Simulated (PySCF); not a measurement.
# C6H10P+: a tour of settings, part 3 of 3

PySCF 2.14.0. Atoms count from 0. The steps go on from the part before.

## (5) Indirect couplings: BLYP/6-311+G(2d,p)

The job: settings as JSON, then the geometry in Å.

```
{"job": {"kind": "j", "xc": "BLYP", "basis": "6-311+G(2d,p)", "scf": {"conv": 0.01, "max_cycle": 81}}, "charge": 1, "multiplicity": 1}
C      3.559834     0.541288    -0.312712
C      2.404793     0.233756    -0.451241
P      0.721741    -0.179168    -0.622692
C      0.393749    -1.810540     0.069197
C     -0.333807     1.095657     0.133427
C     -1.777939     0.783416    -0.153199
C     -2.656085     0.463886     0.778840
H      4.575834     0.802323    -0.201557
H      0.470771    -0.215520    -1.978686
H      1.006754    -2.561646    -0.429801
H     -0.661876    -2.051035    -0.065574
H      0.629157    -1.808156     1.135082
H     -0.135344     1.111949     1.210266
H     -0.052145     2.066611    -0.289058
H     -2.073565     0.862985    -1.190984
H     -2.390713     0.395689     1.821162
H     -3.688159     0.280535     0.537621
```

Level: BLYP/6-311+G(2d,p) indirect spin-spin coupling, non-relativistic, gas phase.

The program printed:

```text
final grid: 132896 points
cycle   1  E = -575.5001030737  dE =  8.802e-01  |g| = 7.433e-01  |ddm| = 6.206e+00
cycle   2  E = -575.2446810341  dE =  2.554e-01  |g| = 1.204e+00  |ddm| = 3.347e+00
cycle   3  E = -575.5902173455  dE = -3.455e-01  |g| = 4.031e-01  |ddm| = 2.506e+00
cycle   4  E = -575.6303033399  dE = -4.009e-02  |g| = 1.225e-01  |ddm| = 3.531e-01
cycle   5  E = -575.6333020786  dE = -2.999e-03  |g| = 5.439e-02  |ddm| = 1.994e-01
converged SCF energy = -575.6333020786

Indirect spin-spin couplings (Hz)
  i      j    bonds     total        FC       PSO       DSO        SD
  0 C    1 C    1    186.579   180.155     6.321     0.102         -
  0 C    2 P    2     30.458    28.300     1.154    -0.158     1.163
  0 C    3 C    3      0.782     0.922    -0.079    -0.061         -
  0 C    4 C    3      0.563     0.732    -0.122    -0.048         -
  0 C    5 C    4      0.419     0.414     0.061    -0.057         -
  0 C    6 C    5      0.179     0.169     0.057    -0.048         -
  0 C    7 H    1    262.479   263.709    -1.608     0.378         -
  0 C    8 H    3      3.070     2.903     0.527    -0.361         -
  0 C   10 H    4      1.549     1.582     0.334    -0.367         -
  0 C   12 H    4     -0.169    -0.145     0.088    -0.112         -
  0 C   13 H    4     -0.237    -0.196     0.048    -0.089         -
  1 C    2 P    1    121.118   127.264    -8.366     0.261     1.959
  1 C    3 C    2      1.953     2.036    -0.068    -0.015         -
  1 C    4 C    2      1.530     1.604    -0.075     0.001         -
  1 C    5 C    3      3.656     3.713     0.002    -0.059         -
  1 C    6 C    4      0.733     0.733     0.052    -0.053         -
  1 C    7 H    2     51.969    47.991     5.129    -1.151         -
  1 C    8 H    2      5.932     6.118    -0.017    -0.169         -
  1 C    9 H    3      0.646     0.617    -0.016     0.045         -
  1 C   10 H    3     11.254    11.415     0.269    -0.430         -
  1 C   11 H    3      0.947     0.930    -0.026     0.043         -
  1 C   12 H    3      0.089     0.069    -0.039     0.059         -
  1 C   13 H    3      0.144     0.091    -0.057     0.110         -
  1 C   14 H    4     -0.365    -0.276     0.140    -0.230         -
  1 C   15 H    5     -0.282    -0.246     0.088    -0.124         -
  2 P    3 C    1     34.649    36.875    -6.665     0.199     4.240
  2 P    4 C    1     18.428    19.809    -6.111     0.244     4.486
  2 P    5 C    2     -3.534    -2.011    -0.823     0.061    -0.761
  2 P    6 C    3     14.282    13.231     0.441    -0.053     0.662
  2 P    7 H    3      9.068     9.107     0.419    -0.597     0.139
  2 P    8 H    1    459.339   459.183    -0.272     0.767    -0.340
  2 P    9 H    2     -4.947    -4.263    -0.700    -0.186     0.202
  2 P   10 H    2      0.404     0.672    -0.505    -0.130     0.366
  2 P   11 H    2     -9.238    -8.600    -0.745    -0.145     0.252
  2 P   12 H    2     -4.671    -4.266    -0.586    -0.050     0.230
  2 P   13 H    2     -6.134    -5.621    -0.638    -0.080     0.205
  2 P   14 H    3      6.841     7.006    -0.077     0.056    -0.143
  2 P   15 H    4     -7.925    -7.891     0.169    -0.148    -0.055
  2 P   16 H    4     -7.213    -7.075     0.347    -0.349    -0.135
  3 C    4 C    2      1.136     1.222    -0.062    -0.024         -
  3 C    5 C    3      0.119     0.132    -0.029     0.016         -
  3 C    7 H    4     -0.958    -0.870     0.155    -0.243         -
  3 C    8 H    2      5.206     5.417     0.088    -0.298         -
  3 C    9 H    1    135.372   133.637     1.028     0.706         -
  3 C   10 H    1    132.102   130.348     1.016     0.738         -
  3 C   11 H    1    133.207   131.447     1.025     0.735         -
  3 C   12 H    3      1.103     1.090     0.017    -0.004         -
  3 C   13 H    3      4.260     4.453     0.279    -0.472         -
  4 C    5 C    1     31.743    32.790    -1.286     0.239         -
  4 C    6 C    2      1.573     1.838    -0.236    -0.029         -
  4 C    7 H    4     -0.850    -0.765     0.122    -0.208         -
  4 C    8 H    2      4.715     4.894     0.054    -0.233         -
  4 C    9 H    3      5.642     5.825     0.259    -0.442         -
  4 C   10 H    3      0.186     0.210    -0.023    -0.001         -
  4 C   11 H    3      0.539     0.546    -0.007    -0.000         -
  4 C   12 H    1    136.143   134.546     0.601     0.997         -
  4 C   13 H    1    138.025   136.354     0.715     0.956         -
  4 C   14 H    2      7.960     8.118    -0.001    -0.157         -
  4 C   15 H    3      9.858     9.909    -0.112     0.060         -
  4 C   16 H    3     14.993    15.095     0.339    -0.441         -
  5 C    6 C    1     71.950    80.836    -9.036     0.149         -
  5 C    8 H    3      1.099     1.069    -0.059     0.089         -
  5 C   10 H    4      0.313     0.203    -0.186     0.296         -
  5 C   12 H    2     -4.257    -4.081    -0.090    -0.086         -
  5 C   13 H    2     -5.455    -5.439     0.052    -0.068         -
  5 C   14 H    1    154.166   152.824     0.447     0.895         -
  5 C   15 H    2     -1.209     0.468    -1.179    -0.498         -
  5 C   16 H    2      3.018     4.652    -1.125    -0.509         -
  6 C    8 H    4     -0.168    -0.126     0.184    -0.225         -
  6 C   10 H    5      0.261     0.166    -0.120     0.216         -
  6 C   12 H    3      5.927     6.246    -0.372     0.053         -
  6 C   13 H    3      4.659     4.803     0.248    -0.392         -
  6 C   14 H    2      1.344     3.002    -1.120    -0.538         -
  6 C   15 H    1    149.122   148.429     0.082     0.611         -
  6 C   16 H    1    156.086   155.489     0.043     0.555         -
  7 H    8 H    4     -2.235    -1.998     1.055    -1.292         -
  7 H   10 H    5     -0.478    -0.244     0.964    -1.197         -
  7 H   14 H    6     -0.177    -0.033     0.624    -0.768         -
  7 H   16 H    7     -0.165    -0.052     0.560    -0.673         -
  8 H    9 H    3      1.219     1.360     0.231    -0.371         -
  8 H   10 H    3      0.477     0.642     0.270    -0.434         -
  8 H   11 H    3     13.777    14.680     1.949    -2.852         -
  8 H   12 H    3     12.168    13.071     1.895    -2.798         -
  8 H   13 H    3      0.793     0.938     0.227    -0.372         -
  8 H   14 H    4      0.202    -0.124    -0.948     1.274         -
  8 H   15 H    5     -0.209     0.067     0.890    -1.165         -
  9 H   10 H    2    -13.848   -13.834     2.433    -2.447         -
  9 H   11 H    2    -14.348   -14.346     2.400    -2.402         -
  9 H   12 H    4     -0.645    -0.337     1.087    -1.395         -
  9 H   13 H    4      2.269     2.731     1.363    -1.825         -
  9 H   14 H    5     -0.210    -0.015     0.718    -0.913         -
 10 H   11 H    2    -13.979   -13.982     2.323    -2.319         -
 10 H   13 H    4     -0.771    -0.423     1.173    -1.521         -
 11 H   13 H    4     -0.660    -0.337     1.080    -1.403         -
 11 H   14 H    5     -0.189     0.018     0.897    -1.104         -
 12 H   13 H    2    -13.798   -13.860     1.911    -1.849         -
 12 H   14 H    3      9.947    10.345     2.298    -2.696         -
 12 H   15 H    4     -0.152    -0.415    -1.437     1.700         -
 12 H   16 H    4     -0.376    -0.101     1.299    -1.574         -
 13 H   14 H    3      3.730     3.669     0.313    -0.251         -
 13 H   15 H    4     -2.166    -2.014     1.029    -1.182         -
 13 H   16 H    4     -1.936    -1.723     1.367    -1.581         -
 14 H   15 H    3     13.962    14.792     2.418    -3.248         -
 14 H   16 H    3      9.661     9.977     0.305    -0.621         -
 15 H   16 H    2     -1.729    -1.446     3.182    -3.466         -
```

Wall time 28 s (1 thread of Arm Neoverse V2, shared host); peak memory 0.77 GiB.

The run ended normally, but its values are not to be used for the molecule: the SCF threshold of 0.01 Eh is far too loose. Its HOMO lies at -10.63 eV, against -12.14 eV in step 4 (mPW1PW91/pcSseg-0), a different level, so the two don't compare directly.

## (6) Shielding tensors: B3LYP/MINI

Same as in step 5 but for these lines:

```diff
@@ -1,2 +1,2 @@
-{"job": {"kind": "j", "xc": "BLYP", "basis": "6-311+G(2d,p)", "scf": {"conv": 0.01, "max_cycle": 81}}, "charge": 1, "multiplicity": 1}
+{"job": {"kind": "nmr", "xc": "B3LYP", "basis": "MINI", "pop": true, "grid": 4}, "charge": 1, "multiplicity": 1}
 C      3.559834     0.541288    -0.312712
```

Level: GIAO B3LYP/MINI NMR shielding, non-relativistic, gas phase.

The program printed:

```text
coarse grid: 14344 points
cycle   1  E = -571.7214694977  dE =  1.357e+00  |g| = 3.320e-01  |ddm| = 6.232e+00
cycle   2  E = -571.7234939092  dE = -2.024e-03  |g| = 3.582e-01  |ddm| = 1.422e+00
cycle   3  E = -571.7626343357  dE = -3.914e-02  |g| = 1.713e-01  |ddm| = 7.571e-01
cycle   4  E = -571.7713713182  dE = -8.737e-03  |g| = 3.365e-02  |ddm| = 2.395e-01
cycle   5  E = -571.7716349482  dE = -2.636e-04  |g| = 1.709e-02  |ddm| = 6.426e-02
cycle   6  E = -571.7717293732  dE = -9.443e-05  |g| = 1.878e-03  |ddm| = 2.511e-02
cycle   7  E = -571.7717305958  dE = -1.223e-06  |g| = 2.825e-04  |ddm| = 3.824e-03
final grid: 357808 points
cycle   8  E = -571.7859710422  dE = -4.618e-06  |g| = 1.591e-03  |ddm| = 1.144e-02
cycle   9  E = -571.7859713133  dE = -2.711e-07  |g| = 1.410e-03  |ddm| = 5.819e-03
cycle  10  E = -571.7859719464  dE = -6.330e-07  |g| = 5.580e-04  |ddm| = 2.918e-03
cycle  11  E = -571.7859720391  dE = -9.275e-08  |g| = 1.274e-04  |ddm| = 8.013e-04
cycle  12  E = -571.7859720439  dE = -4.824e-09  |g| = 3.503e-05  |ddm| = 2.082e-04
cycle  13  E = -571.7859720443  dE = -3.711e-10  |g| = 1.151e-05  |ddm| = 6.414e-05
converged SCF energy = -571.7859720443

GIAO shielding tensors (ppm)
atom      isotropic    diamagn.    paramagn.     s11        s22        s33       span
  0 C      130.943     260.975    -130.032     73.659     74.503    244.668    171.008
  1 C      187.518     260.403     -72.885    129.873    137.542    295.138    165.264
  2 P      713.386     958.758    -245.372    668.123    727.993    744.042     75.919
  3 C      205.024     241.492     -36.468    201.342    204.199    209.532      8.191
  4 C      184.560     236.185     -51.626    167.853    189.608    196.218     28.365
  5 C      116.285     242.862    -126.576     31.099    119.868    197.889    166.789
  6 C       95.303     247.006    -151.703     17.843     75.481    192.587    174.744
  7 H       25.464      24.815       0.649     20.064     20.177     36.149     16.085
  8 H       25.830      25.190       0.640     20.264     22.746     34.481     14.217
  9 H       27.910      26.070       1.840     20.948     24.941     37.840     16.892
 10 H       28.423      23.220       5.203     20.939     27.447     36.884     15.945
 11 H       28.181      23.759       4.423     22.622     25.378     36.544     13.922
 12 H       26.793      24.437       2.355     21.155     26.320     32.903     11.749
 13 H       26.379      26.010       0.369     19.159     25.420     34.558     15.399
 14 H       24.441      26.796      -2.354     20.544     25.187     27.593      7.050
 15 H       23.674      25.603      -1.929     19.044     23.176     28.802      9.758
 16 H       23.067      26.812      -3.745     19.849     22.058     27.292      7.443
```

Wall time 8.7 s (1 thread of Arm Neoverse V2, shared host); peak memory 0.51 GiB.

In short: δ C6 126.3, C5 105.3, C0 90.6, C4 37.0, H16 7.67, H15 7.06 ppm.

## (7) Run by run: NMR shifts

Shifts (ppm) of some atoms, chosen among heavy atoms and hydrogens apart, with basis size and wall time:

```csv
run,C6,C5,C0,C1,H8,H7,P2,functions,time
PBE0/pcSseg-1,143.4,125.1,121.8,62.7,6.13,3.59,-45.4,176,26 s
B3LYP/MINI,126.3,105.3,90.6,34.0,4.91,5.27,102.2,49,8.7 s
```

## (8) What came out

This closing draws on all 3 parts.

| quantity | value |
| --- | --- |
| ¹³C shifts against TMS (PBE0/pcSseg-1) | 143.4, 125.1, 121.8, 62.7, 35.8, 6.8 ppm |
| ¹H shifts against TMS (PBE0/pcSseg-1, means over atoms taken as alike) | 6.53, 6.44, 6.13, 5.70, 3.88, 3.59, 3.31, 2.27 ppm |
| ³¹P shifts against H3PO4 (PBE0/pcSseg-1) | -45.4 ppm |
| lowest singlet (PBE0/def2-SVPD) | 5.73 eV (216 nm), f = 0.007 |
| brightest single state of those computed | state 6, 6.84 eV, f = 0.169 |
| lowest triplet | 4.30 eV |
| largest coupling of the table (mPW1PW91/pcSseg-0) | ¹J(P,H) P2–H8, 646.6 Hz |
| range of the shift of P2 | -45.4 to 102.2 ppm |
| property runs in this session | 5, of which 0 failed and 2 gave unsound results |

What this shows: Single values in the summary come from the first run of each kind that ended normally (PBE0/pcSseg-1; PBE0/def2-SVPD; mPW1PW91/pcSseg-0), which need not be the best level. At PBE0/pcSseg-1, counted by nearest atom on the grid, the HOMO lies on C5, C6 about 36 % each, the LUMO on C0 27 %; C1 20 %. The lowest singlet, at 5.73 eV, is HOMO→LUMO+1 0.56, HOMO→LUMO 0.26 and is weak; of the 6 states computed, the strongest absorption comes from state 6 at 6.84 eV (the last computed, so partners may be missing). The lowest triplet lies 1.43 eV below the lowest singlet (triplets in Tamm-Dancoff, singlets in full TDDFT). In the run at mPW1PW91/pcSseg-0, the largest coupling of the table is P2–H8, 646.6 Hz, of which the Fermi-contact term gives 645.9 Hz. Couplings across rotatable bonds belong to this one conformer; where others are populated, the observed values are averages. In ppm, P2 moves most: its shift spreads over 147.5 ppm, from -45.4 (PBE0/pcSseg-1) to 102.2 (B3LYP/MINI). A minimal basis is unusable for shieldings, so that end is no result. Couplings from bases without tight functions are rough.
